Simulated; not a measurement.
**AcN (CsCl type): the equilibrium volume**

Aim: the volume at which the pressure of AcN (CsCl type) vanishes. The cell was built by placing the elements on the sites of a structure type; the runs don't test whether it is the stable form.

Program: an electronic-structure code. Level of theory: DFT r²SCAN, scalar-relativistic, plane waves, PAW (the target; the first runs use scalar-relativistic PBE). These are calculated values, not measurements.

### Step 1. Starting point

Symmetry: Pm-3m, No. 221, cubic system. Conventional cell: a = 3.486 Å, b = 3.486 Å, c = 3.486 Å, α = 90.00°, β = 90.00°, γ = 90.00°. Ac (site symmetry m-3m) has 8 N at 3.02 Å as nearest neighbours. N (site symmetry m-3m) is surrounded by 8 Ac at 3.02 Å.

Structure file:

```cif
data_structure
_symmetry_space_group_name_H-M 'Pm-3m'
_symmetry_Int_Tables_number 221
_cell_length_a 3.4859
_cell_length_b 3.4859
_cell_length_c 3.4859
_cell_angle_alpha 90.000
_cell_angle_beta 90.000
_cell_angle_gamma 90.000
_cell_volume 42.36
loop_
_atom_site_label
_atom_site_type_symbol
_atom_site_symmetry_multiplicity
_atom_site_Wyckoff_symbol
_atom_site_fract_x
_atom_site_fract_y
_atom_site_fract_z
_atom_site_occupancy
Ac1 Ac 1 a 0.00000 0.00000 0.00000 1
N1 N 1 b 0.50000 0.50000 0.50000 1
```

### Step 2. The first run (PBE, 6×6×6 mesh)

input.yaml reads:

```yaml
crystal:
  lattice:
    - [3.4859487038, 0.0, 0.0]
    - [0.0, 3.4859487038, 0.0]
    - [0.0, 0.0, 3.4859487038]
  atoms:
    - { symbol: Ac, position: [0.0, 0.0, 0.0] }
    - { symbol: "N", position: [0.5, 0.5, 0.5] }
basis:
  ecutwfc: 600
  ecutrho_ratio: 5
kpoints:
  mp_grid: { grid: [6, 6, 6] }
hamiltonian:
  xc: pbe
scf:
  occupations: { method: gaussian, width: 0.05 }
output:
  forces: true
  stress: true
  eigenvalues: true
```

Launch:

```sh
$ dft run input.yaml --threads 4 --pin off --max-ram 8192MiB --backend cpu --events-out ev --progress --plain --runs-dir out
```

Standard output (excerpt; [...] marks lines left out):

```text
Warning: RAYON_NUM_THREADS=4 ignored (pool sized by the plan → 4); use --threads N
[...]
Pseudopotentials: kind: paw
Pseudopotential: Ac, paw, valence charge 21, recommended cutoff 590 eV (normal), Ac.paw
Pseudopotential: N, paw, valence charge 5, recommended cutoff 420 eV (normal), N.paw
Functional definition: PBE
[...]
Crystal: 2 atoms, lattice volume = 42.361 Å³
Basis set: ecut = 600 eV, 1365 PW (Γ), exchange–correlation on 64×64×64 points (8 copies of the dense FFT grid, shifted against one another)
Bands: 17, of which v1, the nominal top of the filled ones, is band 13 counted from 1 (12 counted from 0)
Symmetry: 48 space group operations
Space group: Pm-3m (ITA 221), of the structure as read, at distance tolerance 3.5e-5 Å
k-points: 20 of 216
[...]
SCF iter   1: F=—  HF=-16419.258439 eV  |F-HF|=—  |Δ(HF+E_count)|=         —  Δρ=4.42e-2  dr2=5.44e-1  ethr=3.10e-3  ⟨swp⟩=9.1  Hψ=2343  notcnv=0
[...]
SCF iter   9: F=-16419.219842 eV  HF=-16419.219842 eV  |F-HF|=3.41e-8  |Δ(HF+E_count)|=   4.15e-8  Δρ=7.50e-6  dr2=4.34e-8  ethr=3.85e-10  ⟨swp⟩=7.5  Hψ=1891  notcnv=0
[...]
SCF converged after 9 iterations
Free energy (F): -16419.219842 eV
[...]
E sigma→0 (E₀):  -16419.219110 eV
Entropy (-TS):   -0.001464 eV (-0.732 meV/atom)
Fermi energy:    14.222821 eV
[...]
--- Forces (eV/Å), atoms counted from 1 ---
  atom   1  Ac    -0.00000000     0.00000000     0.00000000
  atom   2  N      0.00000000     0.00000000     0.00000000
[...]
--- Stress (GPa, compression-positive) ---
      -12.364102       0.000000       0.000000
        0.000000     -12.364102       0.000000
        0.000000      -0.000000     -12.364102
  P = ⅓ Tr σ = -12.3641 GPa (-123.641 kbar)
--- Band table (eV; the first three rows and the last of 20) ---
  k-point 0: bands = ["-59.8100", "-59.8100", "-59.7861", "-59.7861", "-59.7861", "-20.8290", "0.3469", "0.3469", "0.3469", "2.2477", "14.0546", "14.0546", "14.3697", "14.3697", "14.3697", "16.3320", "19.4820"]
[...]
```

It took 0.61 s on 4 threads of Arm Neoverse V2, shared host; peak memory 0.37 GiB.

Read off: volume 21.180 Å³/atom, pressure -12.36 GPa, no gap.

### Step 3. Next volume: 20.121 Å³/atom (PBE, 6×6×6 mesh)

Edit input.yaml of step 2 so:

```diff
@@ -2,5 +2,5 @@
   lattice:
-    - [3.4859487038, 0.0, 0.0]
-    - [0.0, 3.4859487038, 0.0]
-    - [0.0, 0.0, 3.4859487038]
+    - [3.4268534111, 0.0, 0.0]
+    - [0.0, 3.4268534111, 0.0]
+    - [0.0, 0.0, 3.4268534111]
   atoms:
```

Launch:

```sh
$ dft run input.yaml --threads 4 --pin off --max-ram 8192MiB --backend cpu --events-out ev --progress --plain --runs-dir out
```

Standard output (excerpt; [...] marks lines left out):

```text
Warning: RAYON_NUM_THREADS=4 ignored (pool sized by the plan → 4); use --threads N
[...]
[... 4 set-up lines as earlier in the session ...]
[...]
Crystal: 2 atoms, lattice volume = 40.243 Å³
Basis set: ecut = 600 eV, 1357 PW (Γ), exchange–correlation on 64×64×64 points (8 copies of the dense FFT grid, shifted against one another)
Bands: 17, of which v1, the nominal top of the filled ones, is band 13 counted from 1 (12 counted from 0)
[... 1 set-up line as earlier in the session ...]
Space group: Pm-3m (ITA 221), of the structure as read, at distance tolerance 3.4e-5 Å
k-points: 20 of 216
[...]
SCF iter   1: F=—  HF=-16419.383976 eV  |F-HF|=—  |Δ(HF+E_count)|=         —  Δρ=4.20e-2  dr2=4.32e-1  ethr=3.10e-3  ⟨swp⟩=8.9  Hψ=2332  notcnv=0
[...]
SCF iter   8: F=-16419.365561 eV  HF=-16419.365561 eV  |F-HF|=2.21e-9  |Δ(HF+E_count)|=   4.82e-8  Δρ=2.49e-6  dr2=3.26e-9  ethr=3.85e-10  ⟨swp⟩=3.0  Hψ=1226  notcnv=0
[...]
SCF converged after 8 iterations
Free energy (F): -16419.365561 eV
[...]
E sigma→0 (E₀):  -16419.364695 eV
Entropy (-TS):   -0.001730 eV (-0.865 meV/atom)
Fermi energy:    15.046826 eV
[...]
--- Forces (eV/Å), atoms counted from 1 ---
  atom   1  Ac    -0.00000000    -0.00000000     0.00000000
  atom   2  N      0.00000000     0.00000000     0.00000000
[...]
--- Stress (GPa, compression-positive) ---
       -9.527478       0.000000       0.000000
        0.000000      -9.527478       0.000000
        0.000000       0.000000      -9.527478
  P = ⅓ Tr σ = -9.5275 GPa (-95.275 kbar)
--- Band table (eV; the first three rows and the last of 20) ---
  k-point 0: bands = ["-58.7577", "-58.7577", "-58.7321", "-58.7321", "-58.7321", "-19.8632", "1.4108", "1.4108", "1.4108", "2.9636", "14.8580", "14.8580", "15.2264", "15.2264", "15.2264", "17.6595", "20.4520"]
[...]
```

It took 0.62 s on 4 threads of Arm Neoverse V2, shared host; peak memory 0.37 GiB.

In short: volume 20.121 Å³/atom, pressure -9.53 GPa, no gap.

### Step 4. Stepping to 19.115 Å³/atom (PBE, 6×6×6 mesh)

Edit input.yaml of step 3 so:

```diff
@@ -2,5 +2,5 @@
   lattice:
-    - [3.4268534111, 0.0, 0.0]
-    - [0.0, 3.4268534111, 0.0]
-    - [0.0, 0.0, 3.4268534111]
+    - [3.3687599271, 0.0, 0.0]
+    - [0.0, 3.3687599271, 0.0]
+    - [0.0, 0.0, 3.3687599271]
   atoms:
```

Launch:

```sh
$ dft run input.yaml --threads 4 --pin off --max-ram 8192MiB --backend cpu --events-out ev --progress --plain --runs-dir out
```

Standard output (excerpt; [...] marks lines left out):

```text
Warning: RAYON_NUM_THREADS=4 ignored (pool sized by the plan → 4); use --threads N
[...]
[... 4 set-up lines as earlier in the session ...]
[...]
Crystal: 2 atoms, lattice volume = 38.231 Å³
Basis set: ecut = 600 eV, 1309 PW (Γ), exchange–correlation on 64×64×64 points (8 copies of the dense FFT grid, shifted against one another)
Bands: 17, of which v1, the nominal top of the filled ones, is band 13 counted from 1 (12 counted from 0)
[... 2 set-up lines as earlier in the session ...]
k-points: 20 of 216
[...]
SCF iter   1: F=—  HF=-16419.464133 eV  |F-HF|=—  |Δ(HF+E_count)|=         —  Δρ=3.98e-2  dr2=3.38e-1  ethr=3.10e-3  ⟨swp⟩=8.9  Hψ=2286  notcnv=0
[...]
SCF iter   7: F=-16419.463239 eV  HF=-16419.463239 eV  |F-HF|=3.37e-8  |Δ(HF+E_count)|=   7.04e-8  Δρ=8.46e-6  dr2=4.49e-8  ethr=3.85e-10  ⟨swp⟩=7.8  Hψ=1965  notcnv=0
[...]
SCF converged after 7 iterations
Free energy (F): -16419.463239 eV
[...]
E sigma→0 (E₀):  -16419.462265 eV
Entropy (-TS):   -0.001948 eV (-0.974 meV/atom)
Fermi energy:    15.911674 eV
[...]
--- Forces (eV/Å), atoms counted from 1 ---
  atom   1  Ac    -0.00000000     0.00000000    -0.00000000
  atom   2  N      0.00000000     0.00000000    -0.00000000
[...]
--- Stress (GPa, compression-positive) ---
       -5.844521       0.000000       0.000000
        0.000000      -5.844521       0.000000
        0.000000       0.000000      -5.844521
  P = ⅓ Tr σ = -5.8445 GPa (-58.445 kbar)
--- Band table (eV; the first three rows and the last of 20) ---
  k-point 0: bands = ["-57.6607", "-57.6607", "-57.6332", "-57.6332", "-57.6332", "-18.8673", "2.5184", "2.5184", "2.5184", "3.7112", "15.6976", "15.6976", "16.1249", "16.1249", "16.1249", "19.0698", "21.4607"]
[...]
```

It took 0.61 s on 4 threads of Arm Neoverse V2, shared host; peak memory 0.36 GiB.

Result: volume 19.115 Å³/atom, pressure -5.84 GPa, a metal on this mesh.

### Step 5. Stepping to 18.159 Å³/atom (PBE, 6×6×6 mesh)

Edit input.yaml of step 4 so:

```diff
@@ -2,5 +2,5 @@
   lattice:
-    - [3.3687599271, 0.0, 0.0]
-    - [0.0, 3.3687599271, 0.0]
-    - [0.0, 0.0, 3.3687599271]
+    - [3.3116512686, 0.0, 0.0]
+    - [0.0, 3.3116512686, 0.0]
+    - [0.0, 0.0, 3.3116512686]
   atoms:
```

Launch:

```sh
$ dft run input.yaml --threads 4 --pin off --max-ram 8192MiB --backend cpu --events-out ev --progress --plain --runs-dir out
```

Standard output (excerpt; [...] marks lines left out):

```text
Warning: RAYON_NUM_THREADS=4 ignored (pool sized by the plan → 4); use --threads N
[...]
[... 4 set-up lines as earlier in the session ...]
[...]
Crystal: 2 atoms, lattice volume = 36.319 Å³
Basis set: ecut = 600 eV, 1213 PW (Γ), exchange–correlation on 60×60×60 points (8 copies of the dense FFT grid, shifted against one another)
Bands: 17, of which v1, the nominal top of the filled ones, is band 13 counted from 1 (12 counted from 0)
[... 1 set-up line as earlier in the session ...]
Space group: Pm-3m (ITA 221), of the structure as read, at distance tolerance 3.3e-5 Å
k-points: 20 of 216
[...]
SCF iter   1: F=—  HF=-16419.492659 eV  |F-HF|=—  |Δ(HF+E_count)|=         —  Δρ=3.77e-2  dr2=2.63e-1  ethr=3.10e-3  ⟨swp⟩=8.8  Hψ=2249  notcnv=0
[...]
SCF iter   7: F=-16419.506366 eV  HF=-16419.506366 eV  |F-HF|=2.48e-8  |Δ(HF+E_count)|=   2.37e-7  Δρ=8.29e-6  dr2=4.08e-8  ethr=3.85e-10  ⟨swp⟩=8.2  Hψ=1920  notcnv=0
[...]
SCF converged after 7 iterations
Free energy (F): -16419.506366 eV
[...]
E sigma→0 (E₀):  -16419.505403 eV
Entropy (-TS):   -0.001926 eV (-0.963 meV/atom)
Fermi energy:    16.820924 eV
[...]
--- Forces (eV/Å), atoms counted from 1 ---
  atom   1  Ac     0.00000000    -0.00000000    -0.00000000
  atom   2  N      0.00000000     0.00000000     0.00000000
[...]
--- Stress (GPa, compression-positive) ---
       -1.164876      -0.000000       0.000000
        0.000000      -1.164876       0.000000
        0.000000       0.000000      -1.164876
  P = ⅓ Tr σ = -1.1649 GPa (-11.649 kbar)
--- Band table (eV; the first three rows and the last of 20) ---
  k-point 0: bands = ["-56.5183", "-56.5183", "-56.4888", "-56.4888", "-56.4888", "-17.8426", "3.6696", "3.6696", "3.6696", "4.4958", "16.5753", "16.5753", "17.0703", "17.0703", "17.0703", "20.5681", "22.5086"]
[...]
```

It took 0.55 s on 4 threads of Arm Neoverse V2, shared host; peak memory 0.36 GiB.

Result: volume 18.159 Å³/atom, pressure -1.16 GPa, a metal on this mesh.

### Step 6. Next volume: 17.959 Å³/atom (PBE, 6×6×6 mesh)

Edit input.yaml of step 5 so:

```diff
@@ -2,5 +2,5 @@
   lattice:
-    - [3.3116512686, 0.0, 0.0]
-    - [0.0, 3.3116512686, 0.0]
-    - [0.0, 0.0, 3.3116512686]
+    - [3.2994000947, 0.0, 0.0]
+    - [0.0, 3.2994000947, 0.0]
+    - [0.0, 0.0, 3.2994000947]
   atoms:
```

Launch:

```sh
$ dft run input.yaml --threads 4 --pin off --max-ram 8192MiB --backend cpu --events-out ev --progress --plain --runs-dir out
```

Standard output (excerpt; [...] marks lines left out):

```text
Warning: RAYON_NUM_THREADS=4 ignored (pool sized by the plan → 4); use --threads N
[...]
[... 4 set-up lines as earlier in the session ...]
[...]
Crystal: 2 atoms, lattice volume = 35.917 Å³
Basis set: ecut = 600 eV, 1213 PW (Γ), exchange–correlation on 60×60×60 points (8 copies of the dense FFT grid, shifted against one another)
Bands: 17, of which v1, the nominal top of the filled ones, is band 13 counted from 1 (12 counted from 0)
[... 2 set-up lines as earlier in the session ...]
k-points: 20 of 216
[...]
SCF iter   1: F=—  HF=-16419.491394 eV  |F-HF|=—  |Δ(HF+E_count)|=         —  Δρ=3.73e-2  dr2=2.50e-1  ethr=3.10e-3  ⟨swp⟩=8.8  Hψ=2255  notcnv=0
[...]
SCF iter   9: F=-16419.507841 eV  HF=-16419.507841 eV  |F-HF|=1.79e-9  |Δ(HF+E_count)|=   2.85e-8  Δρ=2.04e-6  dr2=2.31e-9  ethr=3.85e-10  ⟨swp⟩=4.5  Hψ=1012  notcnv=0
[...]
SCF converged after 9 iterations
Free energy (F): -16419.507841 eV
[...]
E sigma→0 (E₀):  -16419.506901 eV
Entropy (-TS):   -0.001879 eV (-0.940 meV/atom)
Fermi energy:    17.024683 eV
[...]
--- Forces (eV/Å), atoms counted from 1 ---
  atom   1  Ac    -0.00000000     0.00000000    -0.00000000
  atom   2  N      0.00000000    -0.00000000    -0.00000000
[...]
--- Stress (GPa, compression-positive) ---
       -0.001565       0.000000       0.000000
       -0.000000      -0.001565      -0.000000
        0.000000       0.000000      -0.001565
  P = ⅓ Tr σ = -0.0016 GPa (-0.016 kbar)
--- Band table (eV; the first three rows and the last of 20) ---
  k-point 0: bands = ["-56.2647", "-56.2647", "-56.2347", "-56.2347", "-56.2347", "-17.6169", "3.9248", "3.9248", "3.9248", "4.6714", "16.7708", "16.7708", "17.2821", "17.2821", "17.2821", "20.9051", "22.7410"]
[...]
```

Wall time 0.65 s (4 threads of Arm Neoverse V2, shared host); peak memory 0.36 GiB.

In short: volume 17.959 Å³/atom, pressure 0.00 GPa, metallic.

### Step 7. First run at r²SCAN

Edit input.yaml of step 6 so:

```diff
@@ -12,5 +12,5 @@
 kpoints:
-  mp_grid: { grid: [6, 6, 6] }
+  mp_grid: { grid: [10, 10, 10] }
 hamiltonian:
-  xc: pbe
+  xc: r2scan
 scf:
```

Launch:

```sh
$ dft run input.yaml --threads 4 --pin off --max-ram 8192MiB --backend cpu --events-out ev --progress --plain --runs-dir out
```

Standard output (excerpt; [...] marks lines left out):

```text
Warning: RAYON_NUM_THREADS=4 ignored (pool sized by the plan → 4); use --threads N
[...]
[... 2 set-up lines as earlier in the session ...]
Pseudopotential: N, paw, valence charge 5, recommended cutoff 500 eV (meta_gga), N.paw
Functional definition: r2SCAN
[...]
Crystal: 2 atoms, lattice volume = 35.917 Å³
Basis set: ecut = 600 eV, 1213 PW (Γ), exchange–correlation on 120×120×120 points (64 copies of the dense FFT grid, shifted against one another)
Bands: 17, of which v1, the nominal top of the filled ones, is band 13 counted from 1 (12 counted from 0)
[... 2 set-up lines as earlier in the session ...]
k-points: 56 of 1000
[...]
SCF iter   1: F=—  HF=-16428.564161 eV  |F-HF|=—  |Δ(HF+E_count)|=         —  Δρ=3.52e-2  dr2=2.46e-1  dr2_τ=4.56e-2  ethr=9.52e-4  ⟨swp⟩=1.0  Hψ=8082  notcnv=0
[...]
SCF iter   9: F=-16428.948558 eV  HF=-16428.948558 eV  |F-HF|=2.52e-9  |Δ(HF+E_count)|=   4.61e-9  Δρ=4.02e-6  dr2=4.21e-9  dr2_τ=2.39e-10  ethr=3.85e-10  ⟨swp⟩=7.9  Hψ=5470  notcnv=0
[...]
SCF converged after 9 iterations
Free energy (F): -16428.948558 eV
[...]
E sigma→0 (E₀):  -16428.948357 eV
Entropy (-TS):   -0.000402 eV (-0.201 meV/atom)
Fermi energy:    17.205487 eV
[...]
--- Forces (eV/Å), atoms counted from 1 ---
  atom   1  Ac     0.00000000     0.00000000    -0.00000000
  atom   2  N      0.00000000    -0.00000000     0.00000000
[...]
--- Stress (GPa, compression-positive) ---
       -0.438818       0.000000       0.000000
        0.000000      -0.438818      -0.000000
        0.000000       0.000000      -0.438818
  P = ⅓ Tr σ = -0.4388 GPa (-4.388 kbar)
--- Band table (eV; the first three rows and the last of 56) ---
  k-point 0: bands = ["-57.8400", "-57.8400", "-57.7991", "-57.7991", "-57.7991", "-18.6585", "3.3086", "3.3086", "3.3086", "3.9100", "17.0802", "17.0802", "17.3014", "17.3014", "17.3014", "21.7404", "23.2153"]
[...]
```

Wall time 2.4 s (4 threads of Arm Neoverse V2, shared host); peak memory 0.51 GiB.

In short: volume 17.959 Å³/atom, pressure -0.44 GPa, a metal on this mesh.

### Step 8. Next volume: 17.887 Å³/atom

Edit input.yaml of step 7 so:

```diff
@@ -2,5 +2,5 @@
   lattice:
-    - [3.2994000947, 0.0, 0.0]
-    - [0.0, 3.2994000947, 0.0]
-    - [0.0, 0.0, 3.2994000947]
+    - [3.2949950159, 0.0, 0.0]
+    - [0.0, 3.2949950159, 0.0]
+    - [0.0, 0.0, 3.2949950159]
   atoms:
```

Launch:

```sh
$ dft run input.yaml --threads 4 --pin off --max-ram 8192MiB --backend cpu --events-out ev --progress --plain --runs-dir out
```

Standard output (excerpt; [...] marks lines left out):

```text
Warning: RAYON_NUM_THREADS=4 ignored (pool sized by the plan → 4); use --threads N
[...]
[... 4 set-up lines as earlier in the session ...]
[...]
Crystal: 2 atoms, lattice volume = 35.774 Å³
Basis set: ecut = 600 eV, 1213 PW (Γ), exchange–correlation on 120×120×120 points (64 copies of the dense FFT grid, shifted against one another)
Bands: 17, of which v1, the nominal top of the filled ones, is band 13 counted from 1 (12 counted from 0)
[... 2 set-up lines as earlier in the session ...]
k-points: 56 of 1000
[...]
SCF iter   1: F=—  HF=-16428.562734 eV  |F-HF|=—  |Δ(HF+E_count)|=         —  Δρ=3.52e-2  dr2=2.46e-1  dr2_τ=4.67e-2  ethr=9.49e-4  ⟨swp⟩=1.0  Hψ=8100  notcnv=0
[...]
SCF iter   9: F=-16428.948741 eV  HF=-16428.948741 eV  |F-HF|=1.62e-9  |Δ(HF+E_count)|=   1.21e-8  Δρ=3.66e-6  dr2=2.95e-9  dr2_τ=2.02e-10  ethr=3.85e-10  ⟨swp⟩=7.6  Hψ=5402  notcnv=0
[...]
SCF converged after 9 iterations
Free energy (F): -16428.948741 eV
[...]
E sigma→0 (E₀):  -16428.948544 eV
Entropy (-TS):   -0.000394 eV (-0.197 meV/atom)
Fermi energy:    17.281187 eV
[...]
--- Forces (eV/Å), atoms counted from 1 ---
  atom   1  Ac    -0.00000000    -0.00000000     0.00000000
  atom   2  N      0.00000000    -0.00000000     0.00000000
[...]
--- Stress (GPa, compression-positive) ---
        0.029416       0.000000       0.000000
       -0.000000       0.029416       0.000000
        0.000000      -0.000000       0.029416
  P = ⅓ Tr σ = 0.0294 GPa (0.294 kbar)
--- Band table (eV; the first three rows and the last of 56) ---
  k-point 0: bands = ["-57.7473", "-57.7473", "-57.7061", "-57.7061", "-57.7061", "-18.5767", "3.4017", "3.4017", "3.4017", "3.9744", "17.1517", "17.1517", "17.3788", "17.3788", "17.3788", "21.8664", "23.2999"]
[...]
```

Run time: 2.4 s. Hardware: 4 threads of Arm Neoverse V2, shared host; peak memory 0.51 GiB.

Result: volume 17.887 Å³/atom, pressure 0.03 GPa, a metal on this mesh.

### Step 9. The way to zero pressure

```
step   level      mesh  relaxed  volume (Å³/atom)  pressure (GPa)
   2     PBE     6×6×6  nothing            21.180          -12.36
   3     PBE     6×6×6  nothing            20.121           -9.53
   4     PBE     6×6×6  nothing            19.115           -5.84
   5     PBE     6×6×6  nothing            18.159           -1.16
   6     PBE     6×6×6  nothing            17.959            0.00
   7  r²SCAN  10×10×10  nothing            17.959           -0.44
   8  r²SCAN  10×10×10  nothing            17.887            0.03
```

The cell before and after:

| cell as typed | before | after | change |
| --- | --- | --- | --- |
| a (Å) | 3.486 | 3.295 | -5.5 % |
| b (Å) | 3.486 | 3.295 | -5.5 % |
| c (Å) | 3.486 | 3.295 | -5.5 % |
| volume (Å³/atom) | 21.180 | 17.887 | -15.5 % |
| shortest distance (Å) | 3.019 | 2.854 | -5.5 % |
| space group | Pm-3m | Pm-3m | same |

### Step 10. Results

| quantity | value |
| --- | --- |
| volume | 17.887 Å³/atom |
| pressure | 0.03 GPa |
| conventional cell | a = 3.295 Å, b = 3.295 Å, c = 3.295 Å, α = 90.00°, β = 90.00°, γ = 90.00° |
| gap on the mesh | none (metal) |

What this shows: Over the 7 runs shown the cell moved from 21.18 to 17.89 Å³/atom, a change of -15.5 %, where the pressure is zero within 0.03 GPa. Spin–orbit coupling is left out, though the cell holds Ac; in elements this heavy it can shift levels and gaps by tenths of an eV.
